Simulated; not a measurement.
# SrEr: what a guessed cell relaxes into, part 2 of 2

Where does this trial cell of SrEr go when cell and atoms are let free?

DFT PBE, scalar-relativistic, plane waves, PAW; 4f electrons in the core of a trivalent norm-conserving potential. Earlier steps stand in the parts before.

## Step 5: What came out

What follows sums up all 2 parts. Changes of volume or cell count from the first structure of part 1.

| quantity | value |
| --- | --- |
| symmetry at the end (tolerance 0.05 Å) | space group Pm-3m (No. 221) |
| conventional cell | a = 4.275 Å, b = 4.275 Å, c = 4.275 Å, α = 90.00°, β = 90.00°, γ = 90.00° |
| volume | 39.07 Å³/atom |
| energy over the elements | +0.34 eV/atom |
| gap on the mesh | none (metal) |

The space group Pm-3m (No. 221) is kept, and the volume per atom grows by 29.7 % from the first guess. With a positive formation energy it can't be a ground state. No finished test with a distortion of lower symmetry is shown, so the end may be a saddle point. Spin-orbit coupling is left out for Er. The lanthanide's 4f electrons sit in the core of its potential, so it is trivalent by construction and shows no f bands or moments.

Wall-clock times with 2 atoms in the input, where recorded: PBE single point, 2 s; PBE cell relaxation (2 runs), 9.2 to 82 s each. They ran on one thread of Arm Neoverse V1. This isn't a like-for-like benchmark. The hosts were shared with other jobs. The program was a development build.
